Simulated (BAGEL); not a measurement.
# doublet CH6BClSi+: levels of theory compared

We compute a comparison of 3 runs (UHF/3-21G, ROHF/6-31G*, ROHF/cc-pVDZ) of doublet CH6BClSi+. 

The results are computed with BAGEL 1.2.2.

## (1) Starting point

CH6BClSi+: 10 atoms, total charge +1, spin state doublet. SMILES of the parent species: `CB([SiH3])Cl`. The coordinates come from a PBE0-D4/def2-TZVP relaxation. That shape belongs to the parent species and isn't relaxed for this state.

Bond lengths: C1–B2 1.552 Å, B2–Si3 2.026 Å, B2–Cl4 1.759 Å, C1–H5 1.095 Å, C1–H6 1.099 Å, C1–H7 1.091 Å, Si3–H8 1.489 Å, Si3–H9 1.490 Å, Si3–H10 1.490 Å. Some angles: C1–B2–Si3 124.7°, C1–B2–Cl4 119.5°, Si3–B2–Cl4 115.8°, B2–C1–H5 111.1°, B2–C1–H6 107.6°, B2–C1–H7 114.7°, B2–Si3–H8 110.6°, B2–Si3–H9 112.4°, B2–Si3–H10 108.9°, H5–C1–H6 104.8°.

## (2) A single-point energy at UHF/3-21G (density fitting with qzvpp-jkfit) (run 1)

hf.json reads:

```json
{ "bagel" : [

{
  "title" : "molecule",
  "basis" : "3-21g",
  "df_basis" : "qzvpp-jkfit",
  "angstrom" : "true",
  "geometry" : [
    { "atom" : "C", "xyz" : [      -0.588400,       1.315500,      -0.663400 ] },
    { "atom" : "B", "xyz" : [      -0.310400,      -0.206800,      -0.540800 ] },
    { "atom" : "Si", "xyz" : [       0.767900,      -1.065900,       0.944300 ] },
    { "atom" : "Cl", "xyz" : [      -0.967600,      -1.307100,      -1.745200 ] },
    { "atom" : "H", "xyz" : [       0.323400,       1.898300,      -0.494700 ] },
    { "atom" : "H", "xyz" : [      -1.258500,       1.599000,       0.160600 ] },
    { "atom" : "H", "xyz" : [      -1.052300,       1.620900,      -1.602400 ] },
    { "atom" : "H", "xyz" : [       0.003000,      -2.179400,       1.569400 ] },
    { "atom" : "H", "xyz" : [       1.146300,      -0.093200,       2.007300 ] },
    { "atom" : "H", "xyz" : [       2.019900,      -1.632500,       0.367700 ] }
  ]
},

{
  "title" : "uhf",
  "charge" : 1,
  "nopen" : 1
},

{
  "title" : "print",
  "file" : "orbitals.molden",
  "orbitals" : "true"
}

]}
```

On the command line:

```sh
$ BAGEL_NUM_THREADS=1 BAGEL hf.json > hf.out
```

The program printed:

```text
* using 1 threads per process

  ===============================================================
  ===============================================================

  *** Geometry ***

  { "atom" : "C", "xyz" : [     -1.111915,      2.485935,     -1.253644 ] },
  { "atom" : "B", "xyz" : [     -0.586571,     -0.390795,     -1.021964 ] },
  { "atom" : "Si", "xyz" : [      1.451121,     -2.014259,      1.784468 ] },
[... 6 lines of this table left out ...]
  { "atom" : "H", "xyz" : [      3.817058,     -3.084978,      0.694852 ] },

  Number of auxiliary basis functions:      514

  Since a DF basis is specified, we compute 2- and 3-index integrals:
    o Being stored without compression. Storage requirement is 0.013 GB

  Number of basis functions:       56
  Number of electrons      :       48

    * METHOD: MOLECULE                             0.21

  *** Open-shell HF ***

  === Nuclear Repulsion ===
   182.5203916414

      * DIIS with orbital gradients will be used.

  === UHF iteration (3-21g) ===
      0       -809.91873480          0.02870400           0.08
      1       -810.00930207          0.01428553           0.08
      2       -810.02453853          0.00650907           0.08
[... 25 lines of this table left out ...]
     28       -810.03060266          0.00000001           0.08
    * SCF iteration converged.

    * S^2 (UHF) is 0.7604

    * Permanent dipole moment:
           (   -0.293816,    -0.659090,    -0.627237) a.u.

    * METHOD: UHF                                  2.49

    * METHOD: PRINT                                0.01

  ===============================================================
```

Run time: 2.8 s. Hardware: 1 thread of Arm Neoverse V1, shared host; peak memory 0.093 GiB.

## (3) A single-point energy at ROHF/6-31G(d) (density fitting with qzvpp-jkfit, spherical functions) (run 2)

calc.json reads:

```json
{ "bagel" : [

{
  "title" : "molecule",
  "basis" : "6-31gs.json",
  "df_basis" : "qzvpp-jkfit",
  "angstrom" : true,
  "geometry" : [
    { "atom" : "C", "xyz" : [   -0.588400,    1.315500,   -0.663400 ] },
    { "atom" : "B", "xyz" : [   -0.310400,   -0.206800,   -0.540800 ] },
    { "atom" : "Si", "xyz" : [    0.767900,   -1.065900,    0.944300 ] },
    { "atom" : "Cl", "xyz" : [   -0.967600,   -1.307100,   -1.745200 ] },
    { "atom" : "H", "xyz" : [    0.323400,    1.898300,   -0.494700 ] },
    { "atom" : "H", "xyz" : [   -1.258500,    1.599000,    0.160600 ] },
    { "atom" : "H", "xyz" : [   -1.052300,    1.620900,   -1.602400 ] },
    { "atom" : "H", "xyz" : [    0.003000,   -2.179400,    1.569400 ] },
    { "atom" : "H", "xyz" : [    1.146300,   -0.093200,    2.007300 ] },
    { "atom" : "H", "xyz" : [    2.019900,   -1.632500,    0.367700 ] }
  ]
},
{ "title" : "rohf", "charge" : 1, "nopen" : 1 },
{ "title" : "print", "file" : "orbitals.molden", "orbitals" : true }

]}
```

The basis set 6-31G* is read from a file made from the Basis Set Exchange's data (not shown).

On the command line:

```sh
$ BAGEL_NUM_THREADS=1 BAGEL calc.json > calc.out
```

The program printed:

```text
* using 1 threads per process

  ===============================================================
  ===============================================================

  *** Geometry ***

  { "atom" : "C", "xyz" : [     -1.111915,      2.485935,     -1.253644 ] },
  { "atom" : "B", "xyz" : [     -0.586571,     -0.390795,     -1.021964 ] },
  { "atom" : "Si", "xyz" : [      1.451121,     -2.014259,      1.784468 ] },
[... 6 lines of this table left out ...]
  { "atom" : "H", "xyz" : [      3.817058,     -3.084978,      0.694852 ] },

  Number of auxiliary basis functions:      514

  Since a DF basis is specified, we compute 2- and 3-index integrals:
    o Being stored without compression. Storage requirement is 0.024 GB

  Number of basis functions:       76
  Number of electrons      :       48

    * METHOD: MOLECULE                             0.28

  *** Open-shell HF ***

  === Nuclear Repulsion ===
   182.5203916414

      * DIIS with orbital gradients will be used.

  === ROHF iteration (6-31gs.json) ===
      0       -813.99398242          0.02407245           0.12
      1       -814.08911809          0.01153065           0.12
      2       -814.10409612          0.00561003           0.12
[... 18 lines of this table left out ...]
     21       -814.10988797          0.00000001           0.12
    * SCF iteration converged.

    * S^2 (ROHF) is 0.7500

    * Permanent dipole moment:
           (   -0.399882,    -0.604488,    -0.772525) a.u.

    * METHOD: ROHF                                 2.81

    * METHOD: PRINT                                0.02

  ===============================================================
```

Run time: 3.3 s. Hardware: 1 thread of Arm Neoverse V1, shared host; peak memory 0.12 GiB.

## (4) A single-point energy at ROHF/cc-pVDZ (density fitting with qzvpp-jkfit) (run 3)

calc.json reads:

```json
{ "bagel": [

{
  "title": "molecule",
  "basis": "cc-pvdz.json",
  "df_basis": "qzvpp-jkfit",
  "angstrom": true,
  "geometry": [
    { "atom": "C", "xyz": [      -0.588400,       1.315500,      -0.663400 ] },
    { "atom": "B", "xyz": [      -0.310400,      -0.206800,      -0.540800 ] },
    { "atom": "Si", "xyz": [       0.767900,      -1.065900,       0.944300 ] },
    { "atom": "Cl", "xyz": [      -0.967600,      -1.307100,      -1.745200 ] },
    { "atom": "H", "xyz": [       0.323400,       1.898300,      -0.494700 ] },
    { "atom": "H", "xyz": [      -1.258500,       1.599000,       0.160600 ] },
    { "atom": "H", "xyz": [      -1.052300,       1.620900,      -1.602400 ] },
    { "atom": "H", "xyz": [       0.003000,      -2.179400,       1.569400 ] },
    { "atom": "H", "xyz": [       1.146300,      -0.093200,       2.007300 ] },
    { "atom": "H", "xyz": [       2.019900,      -1.632500,       0.367700 ] }
  ]
},

{ "title": "rohf", "charge": 1, "nopen": 1 },

{ "title": "print", "file": "orbitals.molden", "orbitals": true }

]}
```

The basis set cc-pVDZ is read from a file made from the Basis Set Exchange's data (not shown).

On the command line:

```sh
$ BAGEL_NUM_THREADS=1 BAGEL calc.json > calc.out
```

The program printed:

```text
* using 1 threads per process

  ===============================================================
  ===============================================================

  *** Geometry ***

  { "atom" : "C", "xyz" : [     -1.111915,      2.485935,     -1.253644 ] },
  { "atom" : "B", "xyz" : [     -0.586571,     -0.390795,     -1.021964 ] },
  { "atom" : "Si", "xyz" : [      1.451121,     -2.014259,      1.784468 ] },
[... 6 lines of this table left out ...]
  { "atom" : "H", "xyz" : [      3.817058,     -3.084978,      0.694852 ] },

  Number of auxiliary basis functions:      514

  Since a DF basis is specified, we compute 2- and 3-index integrals:
    o Being stored without compression. Storage requirement is 0.036 GB

  Number of basis functions:       94
  Number of electrons      :       48

    * METHOD: MOLECULE                             0.29

  *** Open-shell HF ***

  === Nuclear Repulsion ===
   182.5203916414

      * DIIS with orbital gradients will be used.

  === ROHF iteration (cc-pvdz.json) ===
      0       -814.04787741          0.01825948           0.16
      1       -814.14314994          0.00809588           0.16
      2       -814.15571463          0.00372360           0.16
[... 18 lines of this table left out ...]
     21       -814.15992224          0.00000000           0.16
    * SCF iteration converged.

    * S^2 (ROHF) is 0.7500

    * Permanent dipole moment:
           (   -0.415469,    -0.605656,    -0.792735) a.u.

    * METHOD: ROHF                                 3.65

    * METHOD: PRINT                                0.02

  ===============================================================
```

Wall time 4.2 s (1 thread of Arm Neoverse V1, shared host); peak memory 0.14 GiB.

## (5) The series

```csv
run,level,energy (Eh),⟨S²⟩,wall time
1,UHF/3-21G (density fitting with qzvpp-jkfit),-810.030603,0.760,2.8 s
2,"ROHF/6-31G* (density fitting with qzvpp-jkfit, spherical functions)",-814.109888,0.750,3.3 s
3,ROHF/cc-pVDZ (density fitting with qzvpp-jkfit),-814.159922,0.750,4.2 s
```

## (6) Results

| quantity | value |
| --- | --- |
| run 3: total energy | -814.15992 Eh |
| run 3: ⟨S²⟩ | 0.750 |

In words: All runs together took 10 s, the longest 4.2 s.
